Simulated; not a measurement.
# BiOBr: the cell at several levels of theory, part 2 of 3

The system is BiOBr, PbFCl type, a generated structure that needn't be the ground state.

Plane waves. Earlier steps stand in the parts before.

### 3 Relaxation with r2SCAN+rVV10

The cell of step 2 is the starting point.

Contents of input.yaml:

```yaml
crystal:
  lattice:
    - [3.9345811951, 0.0, 0.0]
    - [0.0, 3.9345811951, 0.0]
    - [0.0, 0.0, 8.1372077471]
  atoms:
    - { symbol: O, position: [0.5, 0.5, 0.0] }
    - { symbol: O, position: [0.0, 0.0, 0.0] }
    - { symbol: Bi, position: [0.5, 0.0, 0.8448817675] }
    - { symbol: Bi, position: [0.0, 0.5, 0.1551182325] }
    - { symbol: Br, position: [0.5, 0.0, 0.3454160032] }
    - { symbol: Br, position: [0.0, 0.5, 0.6545839968] }
kpoints:
  mp_grid: { grid: [6, 6, 4] }
hamiltonian:
  xc: r2scan
  dispersion: rvv10
scf:
  occupations: { method: fermi_dirac, width: 0.02 }
relax:
  f_tol: 0.005
  cell: {}
output:
  write_density: true
  write_potential: true
  elf: true
  volumetric_format: npy
```

Launch:

```sh
$ dft run input.yaml --threads 4 --pin off --max-ram 7372MiB --backend cpu --events-out ev --progress --plain --runs-dir out
```

The log of the run:

```text
Warning: RAYON_NUM_THREADS=4 ignored (pool sized by the plan → 4); use --threads N
Engine: dft, aarch64-unknown-linux-gnu
Pseudopotentials: kind: paw
Pseudopotential: O, paw, valence charge 6, recommended cutoff 500 eV (meta_gga), O.paw
Pseudopotential: Bi, paw, valence charge 15, recommended cutoff 500 eV (meta_gga), Bi.paw
Pseudopotential: Br, paw, valence charge 7, recommended cutoff 500 eV (meta_gga), Br.paw
Functional definition: r2SCAN+rVV10
  parameter k0 = 0.174
  parameter k1 = 0.065
  parameter a1 = 4.9479
  exchange = r2scan_x(k0 = k0, k1 = k1, a1 = a1)
  correlation = r2scan_c + rvv10(11.95, 0.0093)
Crystal: 6 atoms, lattice volume = 125.972 Å³
Basis set: ecut = 500 eV, 3189 PW (Γ), exchange–correlation on 144×144×288 points (64 copies of the dense FFT grid, shifted against one another)
Bands: 34, of which v1, the nominal top of the filled ones, is band 28 counted from 1 (27 counted from 0)
Symmetry: 16 space group operations
Space group: P4/nmm (ITA 129), of the structure as read, at distance tolerance 5.0e-5 Å
k-points: 30 of 144
Non-local potential: O, projectors of the file, l = 0: 2, l = 1: 2, l = 2: 1
Non-local potential: Bi, projectors of the file, l = 0: 2, l = 1: 2, l = 2: 2, l = 3: 2
Non-local potential: Br, projectors of the file, l = 0: 2, l = 1: 2, l = 2: 2
PAW form: soft (Blöchl's): semilocal exchange-correlation on the pseudo side does not see the compensation charge
rVV10 density: all electrons in the spheres
PAW frozen core: O, regenerated for the run's functional (the file was generated under x = pbe(κ = 0.804, μ = 0.2195149727645171), c = pbe(β = 0.06672455060314922))
PAW frozen core: Bi, regenerated for the run's functional (the file was generated under x = pbe(κ = 0.804, μ = 0.2195149727645171), c = pbe(β = 0.06672455060314922))
PAW frozen core: Br, regenerated for the run's functional (the file was generated under x = pbe(κ = 0.804, μ = 0.2195149727645171), c = pbe(β = 0.06672455060314922))
PAW one-centre angular grid: O, 302 points (default); XC on 160 Gauss nodes
PAW one-centre angular grid: Bi, 590 points (default); XC on 160 Gauss nodes
PAW one-centre angular grid: Br, 302 points (default); XC on 160 Gauss nodes
Initial density: superposition of atomic densities (neutral atoms: chi_scale 0, normalization atom), corrected by the library's trained network
Initial wavefunctions: pseudopotential atomic-orbital guess
Functional: x = r2scan, c = r2scan + rvv10(b = 11.95, C = 0.0093); τ floored in thin density (d = 2e-4 eV/Å³)
SCF iter   1: F=—  HF=-31537.379716 eV  |F-HF|=—  |Δ(HF+E_count)|=         —  Δρ=5.38e-3  dr2=4.35e-2  dr2_τ=1.08e-1  ethr=1.77e-3  ⟨swp⟩=7.2  Hψ=4624  notcnv=0
preconditioner: auto → Resta (q_TF=auto, 2.383 Å⁻¹)  ε∞=3.1  [insulator: Δε(μ)=2.600 eV  Ē_g=17.223 eV  σ=0.020 eV  W_gap=1.00  n_scr=30 (ndim 8)  ℏωp=24.8 eV  f_vac=0.003  D(μ)=0.00/eV (n_scr^D=0)  ε∞_Penn≈3.1]
SCF iter   2: F=—  HF=-31537.449203 eV  |F-HF|=—  |Δ(HF+E_count)|=   6.95e-2  Δρ=3.22e-3  dr2=9.22e-3  dr2_τ=8.89e-4  ethr=7.76e-5  ⟨swp⟩=2.1  Hψ=1928  notcnv=0  defer=56
SCF iter   3: F=—  HF=-31537.449583 eV  |F-HF|=—  |Δ(HF+E_count)|=   3.81e-4  Δρ=6.57e-4  dr2=5.98e-4  dr2_τ=8.82e-5  ethr=1.65e-5  ⟨swp⟩=2.7  Hψ=1568  notcnv=0  defer=56
SCF iter   4: F=—  HF=-31537.449654 eV  |F-HF|=—  |Δ(HF+E_count)|=   7.11e-5  Δρ=3.29e-4  dr2=1.71e-4  dr2_τ=1.31e-5  ethr=1.07e-6  ⟨swp⟩=2.1  Hψ=1516  notcnv=0  defer=56
SCF iter   5: F=—  HF=-31537.449635 eV  |F-HF|=—  |Δ(HF+E_count)|=   1.88e-5  Δρ=8.98e-5  dr2=6.64e-6  dr2_τ=8.10e-7  ethr=3.06e-7  ⟨swp⟩=2.0  Hψ=1310  notcnv=0  defer=56
SCF iter   6: F=—  HF=-31537.449624 eV  |F-HF|=—  |Δ(HF+E_count)|=   1.15e-5  Δρ=2.41e-5  dr2=7.71e-7  dr2_τ=3.47e-8  ethr=1.19e-8  ⟨swp⟩=2.9  Hψ=1869  notcnv=0  defer=56
SCF iter   7: F=-31537.449624 eV  HF=-31537.449624 eV  |F-HF|=2.07e-8  |Δ(HF+E_count)|=   1.44e-7  Δρ=5.26e-6  dr2=4.34e-8  dr2_τ=1.73e-9  ethr=1.79e-10  ⟨swp⟩=10.5  Hψ=7905  notcnv=0
SCF 1 converged in 7 iterations: F = -31537.449624 eV  dr2 = 4.34e-8
  Residual-converged pass: ⟨swp⟩=1.0  Hψ=1141  notcnv=0  max |occ|·‖R‖ = 7.0e-9 eV (tolerance 1.0e-8 eV)  dr2=4.34e-8  dr2_τ=1.73e-9  dr2_onsite=1.47e-9  max |Δocc| = 0.0e0
relax step   1: F+E_penalty+E_count = -31537.44962405 eV  Δ(F+E_penalty+E_count) = +0.000e0 eV  max|allowed force component| = 3.579e-1 eV/Å  Δτ_max = 0.0000 Å  P = -1.410 GPa  Ω = 125.972 Å³  (7 SCF iters, dr2 threshold 1.00e-7 eV, accepted)
Crystal: 6 atoms, lattice volume = 124.424 Å³
Basis set: ecut = 500 eV, 3165 PW (Γ), exchange–correlation on 144×144×288 points (64 copies of the dense FFT grid, shifted against one another)
rVV10 density: all electrons in the spheres
Initial density: handed on by an earlier stage of this run
Initial wavefunctions: those handed on with the density
iter 1 solved again at ethr=2.66e-5 eV; its pass at ethr=3.10e-3 eV (dr2=1.49e-2 eV) is discarded
SCF iter   1: F=—  HF=-31537.363537 eV  |F-HF|=—  |Δ(HF+E_count)|=         —  Δρ=4.19e-3  dr2=1.54e-2  dr2_τ=1.07e-1  ethr=2.66e-5  ⟨swp⟩=2.1  Hψ=5199  notcnv=0
preconditioner: auto → Resta (q_TF=auto, 2.388 Å⁻¹)  ε∞=3.0  [insulator: Δε(μ)=2.513 eV  Ē_g=17.423 eV  σ=0.020 eV  W_gap=1.00  n_scr=30 (ndim 8)  ℏωp=24.9 eV  f_vac=0.006  D(μ)=0.00/eV (n_scr^D=0)  ε∞_Penn≈3.0]
SCF iter   2: F=—  HF=-31537.450470 eV  |F-HF|=—  |Δ(HF+E_count)|=   8.69e-2  Δρ=1.61e-3  dr2=5.66e-3  dr2_τ=1.63e-4  ethr=2.66e-5  ⟨swp⟩=3.0  Hψ=2220  notcnv=0
SCF iter   3: F=—  HF=-31537.449979 eV  |F-HF|=—  |Δ(HF+E_count)|=   4.91e-4  Δρ=1.13e-3  dr2=1.22e-3  dr2_τ=9.03e-5  ethr=1.01e-5  ⟨swp⟩=2.4  Hψ=1413  notcnv=0
SCF iter   4: F=—  HF=-31537.450337 eV  |F-HF|=—  |Δ(HF+E_count)|=   3.58e-4  Δρ=6.80e-4  dr2=4.80e-4  dr2_τ=6.16e-5  ethr=2.18e-6  ⟨swp⟩=2.1  Hψ=1742  notcnv=0
SCF iter   5: F=—  HF=-31537.450260 eV  |F-HF|=—  |Δ(HF+E_count)|=   7.69e-5  Δρ=1.72e-4  dr2=5.30e-5  dr2_τ=1.97e-6  ethr=8.58e-7  ⟨swp⟩=2.1  Hψ=1450  notcnv=0
SCF iter   6: F=—  HF=-31537.450260 eV  |F-HF|=—  |Δ(HF+E_count)|=   3.51e-7  Δρ=6.27e-5  dr2=6.26e-6  dr2_τ=1.05e-7  ethr=9.47e-8  ⟨swp⟩=2.7  Hψ=1853  notcnv=0
SCF iter   7: F=-31537.450260 eV  HF=-31537.450260 eV  |F-HF|=1.47e-8  |Δ(HF+E_count)|=   8.23e-8  Δρ=6.93e-6  dr2=4.26e-8  dr2_τ=5.85e-9  ethr=1.07e-9  ⟨swp⟩=9.2  Hψ=8533  notcnv=0
SCF 2 converged in 7 iterations: F = -31537.450260 eV  dr2 = 4.26e-8
relax step   2: F+E_penalty+E_count = -31537.45026017 eV  Δ(F+E_penalty+E_count) = -6.361e-4 eV  max|allowed force component| = 4.373e-1 eV/Å  Δτ_max = 0.0383 Å  P = +1.189 GPa  Ω = 124.424 Å³  energy of the carried Pulay correction = +4.513e-4 eV  (7 SCF iters, dr2 threshold 6.00e-7 eV, accepted)
Crystal: 6 atoms, lattice volume = 124.900 Å³
rVV10 density: all electrons in the spheres
iter 1 solved again at ethr=8.72e-6 eV; its pass at ethr=3.10e-3 eV (dr2=4.88e-3 eV) is discarded
SCF iter   1: F=—  HF=-31537.438644 eV  |F-HF|=—  |Δ(HF+E_count)|=         —  Δρ=2.36e-3  dr2=4.59e-3  dr2_τ=3.28e-2  ethr=8.72e-6  ⟨swp⟩=2.2  Hψ=5068  notcnv=0
preconditioner: auto → Resta (q_TF=auto, 2.387 Å⁻¹)  ε∞=3.1  [insulator: Δε(μ)=2.584 eV  Ē_g=17.336 eV  σ=0.020 eV  W_gap=1.00  n_scr=30 (ndim 8)  ℏωp=24.9 eV  f_vac=0.005  D(μ)=0.00/eV (n_scr^D=0)  ε∞_Penn≈3.1]
SCF iter   2: F=—  HF=-31537.461830 eV  |F-HF|=—  |Δ(HF+E_count)|=   2.32e-2  Δρ=9.39e-4  dr2=1.49e-3  dr2_τ=4.23e-5  ethr=8.20e-6  ⟨swp⟩=2.8  Hψ=2105  notcnv=0
SCF iter   3: F=—  HF=-31537.461717 eV  |F-HF|=—  |Δ(HF+E_count)|=   1.13e-4  Δρ=5.68e-4  dr2=3.01e-4  dr2_τ=2.29e-5  ethr=2.65e-6  ⟨swp⟩=2.1  Hψ=1375  notcnv=0
SCF iter   4: F=—  HF=-31537.461809 eV  |F-HF|=—  |Δ(HF+E_count)|=   9.17e-5  Δρ=2.14e-4  dr2=4.17e-5  dr2_τ=6.34e-6  ethr=5.38e-7  ⟨swp⟩=2.0  Hψ=1560  notcnv=0
SCF iter   5: F=—  HF=-31537.461806 eV  |F-HF|=—  |Δ(HF+E_count)|=   3.41e-6  Δρ=1.08e-4  dr2=1.84e-5  dr2_τ=1.53e-6  ethr=7.45e-8  ⟨swp⟩=2.0  Hψ=1549  notcnv=0
SCF iter   6: F=—  HF=-31537.461805 eV  |F-HF|=—  |Δ(HF+E_count)|=   1.16e-6  Δρ=3.50e-5  dr2=2.49e-6  dr2_τ=3.53e-8  ethr=3.28e-8  ⟨swp⟩=1.8  Hψ=1090  notcnv=0
SCF iter   7: F=-31537.461804 eV  HF=-31537.461805 eV  |F-HF|=3.79e-8  |Δ(HF+E_count)|=   8.27e-8  Δρ=6.52e-6  dr2=6.92e-8  dr2_τ=1.36e-9  ethr=1.07e-9  ⟨swp⟩=10.6  Hψ=8250  notcnv=0
SCF 3 converged in 7 iterations: F = -31537.461804 eV  dr2 = 6.92e-8
  Residual-converged pass: ⟨swp⟩=1.0  Hψ=1140  notcnv=0  max |occ|·‖R‖ = 7.0e-9 eV (tolerance 1.0e-8 eV)  dr2=6.92e-8  dr2_τ=1.36e-9  dr2_onsite=3.85e-9  max |Δocc| = 0.0e0
relax step   3: F+E_penalty+E_count = -31537.46180448 eV  Δ(F+E_penalty+E_count) = -1.154e-2 eV  max|allowed force component| = 3.215e-2 eV/Å  Δτ_max = 0.0225 Å  P = +0.070 GPa  Ω = 124.900 Å³  energy of the carried Pulay correction = +3.120e-4 eV  (7 SCF iters, dr2 threshold 6.00e-7 eV, accepted)
[... 12 lines left out ...]
relax step   4: F+E_penalty+E_count = -31537.46189823 eV  Δ(F+E_penalty+E_count) = -9.375e-5 eV  max|allowed force component| = 1.110e-2 eV/Å  Δτ_max = 0.0035 Å  P = -0.031 GPa  Ω = 125.182 Å³  energy of the carried Pulay correction = +2.294e-4 eV  (6 SCF iters, dr2 threshold 6.46e-8 eV, accepted)
[... 11 lines left out ...]
relax step   5: F+E_penalty+E_count = -31537.46190029 eV  Δ(F+E_penalty+E_count) = -2.057e-6 eV  max|allowed force component| = 2.369e-3 eV/Å  Δτ_max = 0.0041 Å  P = -0.044 GPa  Ω = 125.340 Å³  energy of the carried Pulay correction = +1.835e-4 eV  (6 SCF iters, dr2 threshold 7.70e-9 eV, accepted)
[... 11 lines left out ...]
relax step   6: F+E_penalty+E_count = -31537.46192761 eV  Δ(F+E_penalty+E_count) = -2.732e-5 eV  max|allowed force component| = 6.314e-4 eV/Å  Δτ_max = 0.0010 Å  P = -0.001 GPa  Ω = 125.328 Å³  energy of the carried Pulay correction = +1.871e-4 eV  (6 SCF iters, dr2 threshold 1.08e-8 eV, accepted)
Basis set: ecut = 500 eV, 3165 PW (Γ), exchange–correlation on 128×128×288 points (64 copies of the dense FFT grid, shifted against one another)
rVV10 density: all electrons in the spheres
Initial wavefunctions: pseudopotential atomic-orbital guess (no wavefunctions were taken with the density)
iter 1 solved again at ethr=3.76e-7 eV; its pass at ethr=3.10e-3 eV (dr2=2.11e-4 eV) is discarded
SCF iter   1: F=—  HF=-31537.461758 eV  |F-HF|=—  |Δ(HF+E_count)|=         —  Δρ=2.33e-5  dr2=3.19e-8  dr2_τ=1.22e-7  ethr=3.76e-7  ⟨swp⟩=4.3  Hψ=7931  notcnv=0
eigensolver tolerance schedule: the retry pair's looser diagonalisation over-reported the residual by 6594.14 of it (diagonalisation noise at 4.00 of the residual, at the tolerance the schedule requests for it); recorded, not acted on — ethr = c·dr2/N_el stays at c = 1.0e-1
preconditioner: auto → Resta (q_TF=auto, 2.386 Å⁻¹)  ε∞=3.1  [insulator: Δε(μ)=2.572 eV  Ē_g=17.333 eV  σ=0.020 eV  W_gap=1.00  n_scr=30 (ndim 8)  ℏωp=24.8 eV  f_vac=0.005  D(μ)=0.00/eV (n_scr^D=0)  ε∞_Penn≈3.1]
SCF iter   2: F=—  HF=-31537.461735 eV  |F-HF|=—  |Δ(HF+E_count)|=   2.22e-5  Δρ=1.19e-5  dr2=9.11e-9  dr2_τ=7.47e-8  ethr=5.70e-11  ⟨swp⟩=3.6  Hψ=2528  notcnv=0
SCF iter   3: F=—  HF=-31537.461736 eV  |F-HF|=—  |Δ(HF+E_count)|=   3.58e-7  Δρ=2.40e-6  dr2=7.02e-9  dr2_τ=1.10e-9  ethr=1.63e-11  ⟨swp⟩=2.0  Hψ=1560  notcnv=0
SCF iter   4: F=—  HF=-31537.461736 eV  |F-HF|=—  |Δ(HF+E_count)|=  3.06e-10  Δρ=3.62e-7  dr2=1.15e-10  dr2_τ=2.82e-11  ethr=1.25e-11  ⟨swp⟩=2.2  Hψ=1308  notcnv=0
SCF iter   5: F=-31537.461736 eV  HF=-31537.461736 eV  |F-HF|=0.00e0  |Δ(HF+E_count)|=  3.35e-10  Δρ=1.26e-7  dr2=9.30e-12  dr2_τ=4.07e-12  ethr=1.00e-12  ⟨swp⟩=7.4  Hψ=5522  notcnv=0
SCF 7 converged in 5 iterations: F = -31537.461736 eV  dr2 = 9.30e-12
relax step   7: F+E_penalty+E_count = -31537.46173581 eV  Δ(F+E_penalty+E_count) = +1.918e-4 eV  max|allowed force component| = 5.508e-4 eV/Å  Δτ_max = 0.0000 Å  P = -0.000 GPa  Ω = 125.328 Å³  stress off target by 3.11e-3 GPa  SCF on the basis re-selected at this cell (its energy is not comparable with the rows above)  (5 SCF iters)
basis re-selected at this cell: Δ(F+E_penalty+E_count) = +1.918e-4 eV, ΔP = +0.001 GPa vs the last step (what re-selecting the basis moved, of the pressure what is left beyond the Pulay correction that the steps carried, after the strain that the cell walked since its last selection, with what the two solves' SCF thresholds leave and, on support functions, any second-order correction that the steps lacked; it is no measure of the basis error at this ecutwfc). The dense FFT grid was sized anew with the basis: this SCF ran on 32×32×72 points, the steps before it on 36×36×72, so part of this shift can come from that change (see relax.cell in the input reference). This SCF's stress stands 3.11e-3 GPa from its target on what of the cell is left free (relax.cell.stress_tol is 5.00e-2 GPa) and its largest allowed force component is 5.51e-4 eV/Å (relax.f_tol is 5.00e-3 eV/Å): within both
SCF converged after 5 iterations
Free energy (F): -31537.461736 eV
Harris-Foulkes:  -31537.461736 eV  (|F-HF|=0.00e0)
Internal energy: -31537.461736 eV  (E = F + TS)
E sigma→0 (E₀):  -31537.461736 eV
Fermi energy:    8.388845 eV
--- Per-component energies (eV) ---
  E_band       = -273.589151
  E_kinetic    = 1220.709277
  E_local      = -5569.633104  (includes V_loc(G=0)·N_el)
  E_nonlocal   = 1366.296837
  E_hartree    = 2052.530547
  E_xc         = -923.268471
  E_vxc        = -754.783178  (∫ρ·V_xc dr)
  E_paw        = -26237.106827  (= ΣΔE_a)
  E_vpaw       = -686.824987  (= ΣTr[D̂ρ^β])
  E_aug_tail   = 0.001102  (compensation charges beyond the density's cutoff)
  E_vtau       = 45.583865  (kinetic-family band-sum trace: ∫τ·v_τ [+ j·A + Jᵃ·Aᵃ] dr)
  E_ewald      = -3448.361923
  E_core_change = 1.370825  (= ΣΔE_core)
  E_smearing   = -0.000000  (= −TS)
  E_closure    = 0.000000  (closes the sum)
  Σ components = -31537.461736   (vs F -31537.461736, Δ=0.00e0)
--- Forces (eV/Å), atoms counted from 1 ---
  atom   1  O      0.00000000     0.00000000     0.00000000
  atom   2  O     -0.00000000    -0.00000000    -0.00000000
  atom   3  Bi     0.00000000     0.00000000     0.00055084
  atom   4  Bi     0.00000000     0.00000000    -0.00055084
  atom   5  Br     0.00000000     0.00000000     0.00051647
  atom   6  Br     0.00000000     0.00000000    -0.00051647
  max |Σ_I F_I| component: 5.55e-17 eV/Å
--- Stress (GPa, compression-positive) ---
       -0.002068       0.000000      -0.000000
        0.000000      -0.002068       0.000000
       -0.000000       0.000000       0.003112
  P = ⅓ Tr σ = -0.0003 GPa (-0.003 kbar)
--- Band table (eV; the first three rows and the last of 30) ---
  k-point 0: bands = ["-15.8959", "-15.6567", "-15.6567", "-15.6492", "-15.6489", "-15.6175", "-15.6021", "-15.5867", "-15.5867", "-15.5745", "-12.5748", "-10.1288", "-7.0062", "-6.8194", "-2.5276", "-0.2279", "2.2315", "2.2315", "5.0386", "5.2065", "5.2065", "5.4022", "5.9775", "6.0469", "6.0469", "6.2472", "6.2472", "6.4393", "9.8837", "10.7385", "12.5524", "12.5524", "14.2674", "14.2674"]
  k-point 1: bands = ["-15.8959", "-15.6567", "-15.6567", "-15.6492", "-15.6489", "-15.6175", "-15.6021", "-15.5867", "-15.5867", "-15.5744", "-12.5743", "-10.1288", "-7.1007", "-6.7148", "-2.5360", "-0.2439", "2.2358", "2.2358", "5.0384", "5.1864", "5.1864", "5.2719", "5.9018", "5.9018", "6.0542", "6.4305", "6.4305", "6.6852", "9.7563", "10.4346", "12.4714", "12.4714", "14.3100", "14.3100"]
  k-point 2: bands = ["-15.8959", "-15.6567", "-15.6567", "-15.6492", "-15.6489", "-15.6175", "-15.6021", "-15.5867", "-15.5867", "-15.5745", "-12.5739", "-10.1288", "-7.1596", "-6.6460", "-2.5447", "-0.2598", "2.2402", "2.2402", "5.0382", "5.1650", "5.1650", "5.1743", "5.8273", "5.8273", "6.1299", "6.5449", "6.5449", "6.9197", "9.6547", "10.1049", "12.3939", "12.3939", "14.3487", "14.3487"]
  k-point 29: bands = ["-15.8731", "-15.8731", "-15.6354", "-15.6354", "-15.5918", "-15.5918", "-15.5837", "-15.5837", "-15.5783", "-15.5783", "-10.9153", "-10.9153", "-6.3336", "-6.3336", "-3.0865", "-3.0865", "2.3957", "2.3957", "3.8965", "3.8965", "4.7117", "4.7117", "5.1844", "5.1844", "5.9705", "5.9705", "5.9958", "5.9958", "11.5739", "11.5739", "12.9046", "12.9046", "13.3514", "13.3514"]
--- Relaxed structure (6 steps of the walk, 6 accepted, 1 SCFs on fresh bases) ---
  F+E_penalty+E_count = -31537.46173581 eV   max|allowed force component| = 5.508e-4 eV/Å   (the final SCF, on the basis selected at the relaxed cell)
  cell:  # Å, volume = 125.3277 Å³
    - [3.919336755401382, -7.203906271717094e-35, -2.531996477119405e-33]
    - [-7.203906271717094e-35, 3.919336755401382, 2.121018961312115e-33]
    - [-6.174364867612694e-33, 4.386533424504989e-33, 8.158720682222649]
  atoms:
    - { symbol: O, position: [0.49999999999999994, 0.49999999999999994, 9.326805266958202e-20] }
    - { symbol: O, position: [1.0987983916045317e-33, 8.030661100463074e-36, 9.3268052669582e-20] }
    - { symbol: Bi, position: [0.49999999999999994, -1.1472373000661414e-36, 0.8474641527916545] }
    - { symbol: Bi, position: [-3.093971443117091e-33, 0.49999999999999994, 0.15253584720834526] }
    - { symbol: Br, position: [0.49999999999999994, -7.265836233752257e-36, 0.3424335045754522] }
    - { symbol: Br, position: [1.8131447026378453e-33, 0.49999999999999994, 0.6575664954245477] }
```

It took 50 s on 4 threads of Arm Neoverse V2, shared host; peak memory 1 GiB.

Ionic steps:

| step | energy change (meV/atom) | largest force (eV/Å) | pressure (GPa) | volume (Å³/atom) |
| --- | --- | --- | --- | --- |
| 1 | 0.0 | 0.3579 | -1.41 | 20.995 |
| 2 | -0.1 | 0.4373 | 1.19 | 20.737 |
| 3 | -2.0 | 0.0321 | 0.07 | 20.817 |
| 4 | -2.0 | 0.0111 | -0.03 | 20.864 |
| 5 | -2.0 | 0.0024 | -0.04 | 20.890 |
| 6 | -2.1 | 0.0006 | 0.00 | 20.888 |
| 7 | -2.0 | 0.0006 | 0.00 | 20.888 |

The table lists every geometry solved, with passes on a fresh basis, whose energies don't compare exactly with the rows above.

|  | before | after | change |
| --- | --- | --- | --- |
| a (Å) | 3.935 | 3.919 | -0.39 % |
| c (Å) | 8.137 | 8.159 | +0.26 % |
| volume (Å³/atom) | 20.995 | 20.888 | -0.51 % |
| shortest distance (Å) | 2.337 | 2.321 | -0.68 % |
| space group | P4/nmm | P4/nmm | same |

(Part 2 of 3 ends here.)
